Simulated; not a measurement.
# Zr3CdN, relaxed, part 2 of 2

Wanted: the geometry at rest of Zr3CdN (a structure type of another compound, with these elements put in), relaxing cell and atoms, and its electronic structure there.

DFT, r2SCAN, no spin polarisation, plane waves, PAW. Relaxing cell and atoms. Earlier steps stand in the parts before.

### 3 The output, continued

Output, continued:

```text
SCF iter   4: F=-21242.625608 eV  HF=-21242.625608 eV  |F-HF|=5.75e-10  |Δ(HF+E_count)|=   4.05e-6  Δρ=4.83e-6  dr2=1.54e-8  dr2_τ=4.71e-9  ethr=2.83e-10  ⟨swp⟩=2.0  Hψ=1749  notcnv=0
SCF iter   5: F=-21242.625608 eV  HF=-21242.625608 eV  |F-HF|=1.74e-9  |Δ(HF+E_count)|=   5.33e-9  Δρ=1.46e-6  dr2=3.31e-9  dr2_τ=3.81e-10  ethr=2.53e-11  ⟨swp⟩=2.1  Hψ=1871  notcnv=0
SCF iter   6: F=-21242.625608 eV  HF=-21242.625608 eV  |F-HF|=1.24e-10  |Δ(HF+E_count)|=  1.20e-10  Δρ=5.46e-7  dr2=2.89e-10  dr2_τ=4.10e-11  ethr=5.42e-12  ⟨swp⟩=2.0  Hψ=1793  notcnv=0
SCF iter   7: F=-21242.625608 eV  HF=-21242.625608 eV  |F-HF|=7.28e-12  |Δ(HF+E_count)|=  2.51e-10  Δρ=1.10e-7  dr2=1.36e-11  dr2_τ=4.12e-12  ethr=1.00e-12  ⟨swp⟩=6.3  Hψ=5993  notcnv=0
SCF 5 converged in 7 iterations: F = -21242.625608 eV  dr2 = 1.36e-11
relax step   5: F+E_penalty+E_count = -21242.62560820 eV  Δ(F+E_penalty+E_count) = -1.131e-2 eV  max|allowed force component| = 5.404e-30 eV/Å  Δτ_max = 0.0000 Å  P = +0.056 GPa  Ω = 90.974 Å³  stress off target by 5.59e-2 GPa  SCF on the basis re-selected at this cell (its energy is not comparable with the rows above)  (7 SCF iters)
basis re-selected at this cell: Δ(F+E_penalty+E_count) = -1.131e-2 eV, ΔP = +0.049 GPa vs the last step (what re-selecting the basis moved, of the pressure what is left beyond the Pulay correction that the steps carried, after the strain that the cell walked since its last selection, with what the two solves' SCF thresholds leave and, on support functions, any second-order correction that the steps lacked; it is no measure of the basis error at this ecutwfc). The dense FFT grid was sized anew with the basis: this SCF ran on 36×36×36 points, the steps before it on 32×32×32, so part of this shift can come from that change (see relax.cell in the input reference). This SCF's stress stands 5.59e-2 GPa from its target on what of the cell is left free (relax.cell.stress_tol is 5.00e-2 GPa) and its largest allowed force component is 5.40e-30 eV/Å (relax.f_tol is 3.00e-2 eV/Å): not within both, so this SCF does not close the relaxation
Crystal: 5 atoms, lattice volume = 91.008 Å³
iter 1 solved again at ethr=4.58e-9 eV; its pass at ethr=3.10e-3 eV (dr2=2.80e-6 eV) is discarded
SCF iter   1: F=-21242.625590 eV  HF=-21242.625580 eV  |F-HF|=1.05e-5  |Δ(HF+E_count)|=         —  Δρ=4.46e-5  dr2=2.66e-6  dr2_τ=8.21e-6  ethr=4.58e-9  ⟨swp⟩=2.0  Hψ=6081  notcnv=0
preconditioner: auto → Kerker (q_TF=auto, 2.552 Å⁻¹)  [metal: Δε(μ)=0.012 eV  Ē_g=7.819 eV  σ=0.100 eV  W_gap=0.03  n_scr=26 (ndim 8)  ℏωp=21.0 eV  f_vac=0.000  D(μ)=2.79/eV (n_scr^D=18)]
SCF iter   2: F=-21242.625592 eV  HF=-21242.625593 eV  |F-HF|=5.17e-7  |Δ(HF+E_count)|=   1.28e-5  Δρ=1.64e-5  dr2=6.12e-7  dr2_τ=1.19e-8  ethr=4.36e-9  ⟨swp⟩=2.0  Hψ=2362  notcnv=0
SCF iter   3: F=-21242.625592 eV  HF=-21242.625593 eV  |F-HF|=7.22e-8  |Δ(HF+E_count)|=   1.21e-7  Δρ=7.91e-6  dr2=1.04e-7  dr2_τ=1.03e-8  ethr=1.00e-9  ⟨swp⟩=2.0  Hψ=1738  notcnv=0
SCF iter   4: F=-21242.625593 eV  HF=-21242.625593 eV  |F-HF|=1.96e-8  |Δ(HF+E_count)|=   1.63e-8  Δρ=3.40e-6  dr2=2.72e-8  dr2_τ=2.37e-9  ethr=1.71e-10  ⟨swp⟩=2.0  Hψ=1780  notcnv=0
SCF iter   5: F=-21242.625593 eV  HF=-21242.625593 eV  |F-HF|=2.91e-10  |Δ(HF+E_count)|=   5.25e-9  Δρ=9.53e-7  dr2=1.05e-9  dr2_τ=6.05e-11  ethr=1.28e-11  ⟨swp⟩=7.4  Hψ=6893  notcnv=0
SCF 6 converged in 5 iterations: F = -21242.625593 eV  dr2 = 1.05e-9
relax step   6: F+E_penalty+E_count = -21242.62559255 eV  Δ(F+E_penalty+E_count) = +1.565e-5 eV  max|allowed force component| = 5.154e-30 eV/Å  Δτ_max = 0.0000 Å  P = +0.000 GPa  Ω = 91.008 Å³  energy of the carried Pulay correction = -2.174e-5 eV  (5 SCF iters, dr2 threshold 7.81e-9 eV, accepted)
iter 1 solved again at ethr=4.83e-8 eV; its pass at ethr=3.10e-3 eV (dr2=2.94e-5 eV) is discarded
SCF iter   1: F=-21242.625606 eV  HF=-21242.625606 eV  |F-HF|=4.63e-9  |Δ(HF+E_count)|=         —  Δρ=1.61e-6  dr2=1.85e-9  dr2_τ=6.32e-10  ethr=4.83e-8  ⟨swp⟩=3.6  Hψ=8222  notcnv=0
eigensolver tolerance schedule: the retry pair's looser diagonalisation over-reported the residual by 15920.11 of it (diagonalisation noise at 0.33 of the residual, at the tolerance the schedule requests for it); recorded, not acted on — ethr = c·dr2/N_el stays at c = 1.0e-1
preconditioner: auto → Kerker (q_TF=auto, 2.552 Å⁻¹)  [metal: Δε(μ)=0.012 eV  Ē_g=7.818 eV  σ=0.100 eV  W_gap=0.03  n_scr=26 (ndim 8)  ℏωp=21.0 eV  f_vac=0.000  D(μ)=2.79/eV (n_scr^D=18)]
SCF iter   2: F=-21242.625605 eV  HF=-21242.625605 eV  |F-HF|=1.47e-9  |Δ(HF+E_count)|=   7.47e-7  Δρ=1.18e-6  dr2=7.10e-10  dr2_τ=2.41e-10  ethr=3.03e-12  ⟨swp⟩=3.6  Hψ=3002  notcnv=0
SCF iter   3: F=-21242.625605 eV  HF=-21242.625605 eV  |F-HF|=2.36e-10  |Δ(HF+E_count)|=   1.32e-9  Δρ=5.15e-7  dr2=2.43e-10  dr2_τ=3.74e-11  ethr=1.16e-12  ⟨swp⟩=2.0  Hψ=1633  notcnv=0
SCF iter   4: F=-21242.625605 eV  HF=-21242.625605 eV  |F-HF|=3.64e-11  |Δ(HF+E_count)|=  2.84e-10  Δρ=2.82e-7  dr2=9.39e-11  dr2_τ=1.11e-11  ethr=1.00e-12  ⟨swp⟩=1.3  Hψ=1314  notcnv=0
SCF iter   5: F=-21242.625605 eV  HF=-21242.625605 eV  |F-HF|=7.28e-12  |Δ(HF+E_count)|=  2.91e-11  Δρ=6.59e-8  dr2=4.37e-12  dr2_τ=3.17e-13  ethr=1.00e-12  ⟨swp⟩=5.7  Hψ=5186  notcnv=0
SCF 7 converged in 5 iterations: F = -21242.625605 eV  dr2 = 4.37e-12
relax step   7: F+E_penalty+E_count = -21242.62560516 eV  Δ(F+E_penalty+E_count) = -1.261e-5 eV  max|allowed force component| = 6.285e-30 eV/Å  Δτ_max = 0.0000 Å  P = +0.000 GPa  Ω = 91.008 Å³  stress off target by 3.93e-4 GPa  SCF on the basis re-selected at this cell (its energy is not comparable with the rows above)  (5 SCF iters)
basis re-selected at this cell: Δ(F+E_penalty+E_count) = -1.261e-5 eV, ΔP = -0.000 GPa vs the last step (what re-selecting the basis moved, of the pressure what is left beyond the Pulay correction that the steps carried, after the strain that the cell walked since its last selection, with what the two solves' SCF thresholds leave and, on support functions, any second-order correction that the steps lacked; it is no measure of the basis error at this ecutwfc). This SCF's stress stands 3.93e-4 GPa from its target on what of the cell is left free (relax.cell.stress_tol is 5.00e-2 GPa) and its largest allowed force component is 6.28e-30 eV/Å (relax.f_tol is 3.00e-2 eV/Å): within both
SCF converged after 5 iterations
Free energy (F): -21242.625605 eV
Harris-Foulkes:  -21242.625605 eV  (|F-HF|=7.28e-12)
Internal energy: -21242.533612 eV  (E = F + TS)
E sigma→0 (E₀):  -21242.579608 eV
Entropy (-TS):   -0.091994 eV (-18.399 meV/atom)
Fermi energy:    15.318553 eV
--- Per-component energies (eV) ---
  E_band       = -660.730859
  E_kinetic    = 1636.781734
  E_local      = -5109.477951  (includes V_loc(G=0)·N_el)
  E_nonlocal   = 313.441271
  E_hartree    = 2111.445636
  E_xc         = -698.111007
  E_vxc        = -968.597224  (∫ρ·V_xc dr)
  E_paw        = -13143.186662  (= ΣΔE_a)
  E_vpaw       = -815.842688  (= ΣTr[D̂ρ^β])
  E_aug_tail   = 0.000050  (compensation charges beyond the density's cutoff)
  E_vtau       = 60.072743  (kinetic-family band-sum trace: ∫τ·v_τ [+ j·A + Jᵃ·Aᵃ] dr)
  E_ewald      = -6352.338122
  E_core_change = -1.088560  (= ΣΔE_core)
  E_smearing   = -0.091994  (= −TS)
  E_closure    = 0.000000  (closes the sum)
  Σ components = -21242.625605   (vs F -21242.625605, Δ=0.00e0)
--- Forces (eV/Å), atoms counted from 1 ---
  atom   1  Cd     0.00000000     0.00000000     0.00000000
  atom   2  N      0.00000000    -0.00000000     0.00000000
  atom   3  Zr     0.00000000    -0.00000000     0.00000000
  atom   4  Zr     0.00000000    -0.00000000     0.00000000
  atom   5  Zr    -0.00000000    -0.00000000     0.00000000
  max |Σ_I F_I| component: 1.36e-29 eV/Å
--- Stress (GPa, compression-positive) ---
        0.000393      -0.000000       0.000000
       -0.000000       0.000393      -0.000000
        0.000000      -0.000000       0.000393
  P = ⅓ Tr σ = 0.0004 GPa (0.004 kbar)
--- Band table (eV; the first three rows and the last of 35) ---
  k-point 0: bands = ["-90.2250", "-50.3343", "-50.3343", "-50.3343", "-35.5822", "-35.4081", "-35.4081", "-13.3013", "-13.3013", "-13.3013", "-12.7710", "-12.7710", "-12.7710", "-12.5528", "-12.5528", "-12.5528", "-1.6720", "6.2648", "6.2648", "6.3142", "6.3142", "6.3142", "8.3709", "11.7720", "11.7720", "11.7720", "13.4936", "13.4936", "13.4936", "13.7303", "13.7303", "17.4968", "17.4968", "17.4968", "17.7237", "17.7237", "17.7237"]
  k-point 1: bands = ["-90.2250", "-50.3343", "-50.3343", "-50.3343", "-35.5764", "-35.4139", "-35.4080", "-13.2858", "-13.2858", "-13.2825", "-12.7767", "-12.7767", "-12.7737", "-12.5916", "-12.5643", "-12.5643", "-1.5711", "6.2777", "6.2878", "6.3176", "6.3263", "6.3263", "8.5098", "11.3627", "11.6624", "11.6624", "13.5236", "13.5616", "13.6124", "13.6124", "13.8744", "16.9238", "16.9238", "16.9600", "17.5918", "18.4833", "18.4833"]
  k-point 2: bands = ["-90.2250", "-50.3343", "-50.3343", "-50.3343", "-35.5600", "-35.4301", "-35.4079", "-13.2444", "-13.2444", "-13.2262", "-12.7953", "-12.7953", "-12.7802", "-12.6956", "-12.5912", "-12.5912", "-1.3173", "6.3083", "6.3256", "6.3432", "6.3558", "6.3558", "8.8886", "10.5300", "11.4522", "11.4522", "12.9611", "13.6013", "13.7815", "13.7815", "14.2866", "16.3895", "16.6919", "16.6919", "17.2847", "18.7176", "18.9246"]
  k-point 34: bands = ["-90.2250", "-50.3343", "-50.3343", "-50.3343", "-35.4645", "-35.4645", "-35.4645", "-13.9124", "-13.1617", "-13.1617", "-13.1617", "-12.5599", "-12.5599", "-12.5366", "-12.5366", "-12.5366", "0.4850", "6.2489", "6.2489", "6.2489", "6.4933", "6.4933", "8.5742", "8.5742", "8.5742", "10.0921", "14.7105", "14.7105", "14.7105", "15.5110", "15.5110", "15.5110", "15.8186", "15.8186", "15.8186", "18.4570", "18.4570"]
--- Relaxed structure (5 steps of the walk, 5 accepted, 2 SCFs on fresh bases) ---
  F+E_penalty+E_count = -21242.62560516 eV   max|allowed force component| = 6.285e-30 eV/Å   (the final SCF, on the basis selected at the relaxed cell)
  cell:  # Å, volume = 91.0085 Å³
    - [4.498081470490579, 1.606697025219924e-33, 9.007734844061135e-34]
    - [1.8634876844715556e-33, 4.498081470490579, 0.0]
    - [9.007734844061135e-34, 0.0, 4.498081470490579]
  atoms:
    - { symbol: Cd, position: [-5.193314768238746e-35, 3.2211699195288517e-35, 2.911261443314065e-36] }
    - { symbol: N, position: [0.5, 0.5, 0.5] }
    - { symbol: Zr, position: [0.5, 0.5, -8.452049351625233e-37] }
    - { symbol: Zr, position: [1.0518105859590351e-35, 0.5, 0.5] }
    - { symbol: Zr, position: [0.5, -6.292081183876178e-36, 0.5] }
--- Löwdin populations: 5 sites ---
  site symbol       q [e]
     0     Cd     18.9157
     1      N      5.7085
     2     Zr     11.8836
     3     Zr     11.8836
     4     Zr     11.8836
  spilling = 0.011885 (of n_electrons = 61.000000)
--- Bader charges: 5 sites ---
  site symbol  charge [e]  shift [e]
     0     Cd     -1.5286     0.0000
     1      N     -2.1114     0.0007
     2     Zr      1.2133     0.0002
     3     Zr      1.2133     0.0002
     4     Zr      1.2133     0.0002
  estimated error of the sums over rays = 6.4e-4 e
```

Run time: 41 s. Hardware: 2 threads of Intel Xeon 6975P-C (Granite Rapids), shared host; peak memory 0.74 GiB.

Relaxation path:

| step | energy from step 1 (eV/cell) | largest force component (eV/Å) | pressure (GPa) | volume (Å³) |
| --- | --- | --- | --- | --- |
| 1 | 0.0000 | 0.0000 | 30.97 | 77.99 |
| 2 | -1.0861 | 0.0000 | 1.68 | 89.96 |
| 3 | -1.0906 | 0.0000 | 0.35 | 90.76 |
| 4 | -1.0907 | 0.0000 | 0.01 | 90.97 |
| 5 | -1.1020 | 0.0000 | 0.06 | 90.97 |
| 6 | -1.1020 | 0.0000 | 0.00 | 91.01 |
| 7 | -1.1020 | 0.0000 | 0.00 | 91.01 |

Step 1 is the start. Steps 5, 7 repeat the geometry before on a plane-wave basis chosen anew for that cell, so the energy can jump there without any move; the table keeps such jumps.

| input's cell | before | after | change |
| --- | --- | --- | --- |
| a (Å) | 4.272 | 4.498 | +5.3 % |
| b (Å) | 4.272 | 4.498 | +5.3 % |
| c (Å) | 4.272 | 4.498 | +5.3 % |
| volume (Å³/atom) | 15.60 | 18.20 | +16.7 % |

### 4 States by energy

Counts of states in windows (eV from the Fermi level; tetrahedra), total and projected:

| from | to | total | Cd d | N p | Zr s | Zr d |
| --- | --- | --- | --- | --- | --- | --- |
| -4.5 | -4.0 | 1.14 | 0.00 | 0.80 | 0.02 | 0.24 |
| -4.0 | -3.5 | 0.26 | 0.00 | 0.19 | 0.01 | 0.04 |
| -3.5 | -3.0 | 0.25 | 0.00 | 0.01 | 0.10 | 0.12 |
| -3.0 | -2.5 | 0.83 | 0.00 | 0.03 | 0.27 | 0.45 |
| -2.5 | -2.0 | 1.17 | 0.01 | 0.03 | 0.30 | 0.71 |
| -2.0 | -1.5 | 2.41 | 0.02 | 0.05 | 0.25 | 1.88 |
| -1.5 | -1.0 | 2.00 | 0.02 | 0.02 | 0.07 | 1.61 |
| -1.0 | -0.5 | 1.00 | 0.01 | 0.02 | 0.01 | 0.88 |
| -0.5 | 0.0 | 1.33 | 0.01 | 0.02 | 0.01 | 1.25 |
| 0.0 | 0.5 | 1.28 | 0.01 | 0.03 | 0.02 | 1.19 |
| 0.5 | 1.0 | 3.21 | 0.02 | 0.15 | 0.14 | 2.70 |
| 1.0 | 1.5 | 1.47 | 0.01 | 0.04 | 0.10 | 1.17 |
| 1.5 | 2.0 | 1.55 | 0.01 | 0.05 | 0.12 | 1.25 |

The bands computed are complete only to about 2.4 eV above the Fermi level.

### 5 How the electrons are shared

By element, from the tables in the log (a charge is positive for electrons lost): Löwdin charges also hold the electrons that the projection spills.

| element | atoms | Bader charge (e) | Bader volume (Å³) | Löwdin charge (e) |
| --- | --- | --- | --- | --- |
| Cd | 1 | -1.53 | 28.0 | +1.09 |
| N | 1 | -2.11 | 12.6 | -0.71 |
| Zr | 3 | +1.21 | 16.8 | +0.12 |

The Löwdin projection spills 1.2 % of the electrons and depends on the orbitals chosen; where it disagrees with Bader's partition, neither is an observable.

### 6 Fields in real space

Maps in the plane spanned by b and c at height 0.500 along a (axes of the input's cell), one cell: b runs left to right (14 points from zero), c bottom to top (14 points), 90° apart. These are the smooth PAW fields, not the true ones near the nuclei.

Valence density. Ten steps from '0' (0.12 e/Å³) to '9' (4.03 e/Å³), finer at the low end (step k begins (100^(k/10) - 1)/99 of the way up):
```
00015899985100
00013689863100
21112356532111
55322345432235
98633577753368
99854799974589
99965799975699
99854799974589
98633577753368
55322345432235
21112356532111
00013689863100
00015899985100
00025999995200
```

ELF. Ten even steps from '0' (0.03) to '9' (0.81):
```
66314995994136
33311699961133
11111122211111
54112344432114
99613899983169
59924985894299
05924950594295
59924985894299
99613899983169
54112344432114
11111122211111
33311699961133
66314995994136
76315950595136
```

Atoms within 0.2 Å of the plane, in fractions of b and c: N at (0.50, 0.50), Zr at (0.50, 1.00), Zr at (1.00, 0.50).

At the density minimum on some short contacts:

```
contact  length (Å)  minimum at (fraction)  density (e/Å³)   ELF
 N2–Zr3       2.249                   0.47           0.475  0.18
```

### 7 What came out

The summary covers parts 1 to 2.

| quantity | value |
| --- | --- |
| moves | 4 |
| energy gained | 218.1 meV/atom |
| largest move | 0.00 Å |
| space group (0.01 Å), before / after | Pm-3m / Pm-3m |
| cell | a = 4.498 Å, b = 4.498 Å, c = 4.498 Å, α = 90.00°, β = 90.00°, γ = 90.00° |
| volume | 18.20 Å³/atom (+16.7 %) |
| pressure at the end | 0.00 GPa |
| formation energy (elements from separate runs) | -0.90 eV/atom |
| character | metal |
| density of states, mean within 0.25 eV of the Fermi level | 2.8 per eV per cell |
| Bader charges | Cd -1.53, N -2.11, Zr +1.21 e |

What this shows: The volume grew by 16.7 %, and the atoms end where they began within the cell; the energy fell by 218.1 meV per atom. With 48 symmetry operations imposed, the end may be a saddle point towards distortions that break them. It is a metal; within 0.25 eV of the Fermi level the density of states averages 2.8 per eV per cell, mostly Zr d (93 %). Set against separate runs on the elements (Cd hcp, N2 molecule, Zr hcp), it forms at -0.90 eV per atom, so it holds against falling apart into elements. Zr loses most charge (+1.21 e on average) and N gains most (-2.11 e).

Keep in mind: an odd count of electrons without spin polarisation forces a partly filled band.
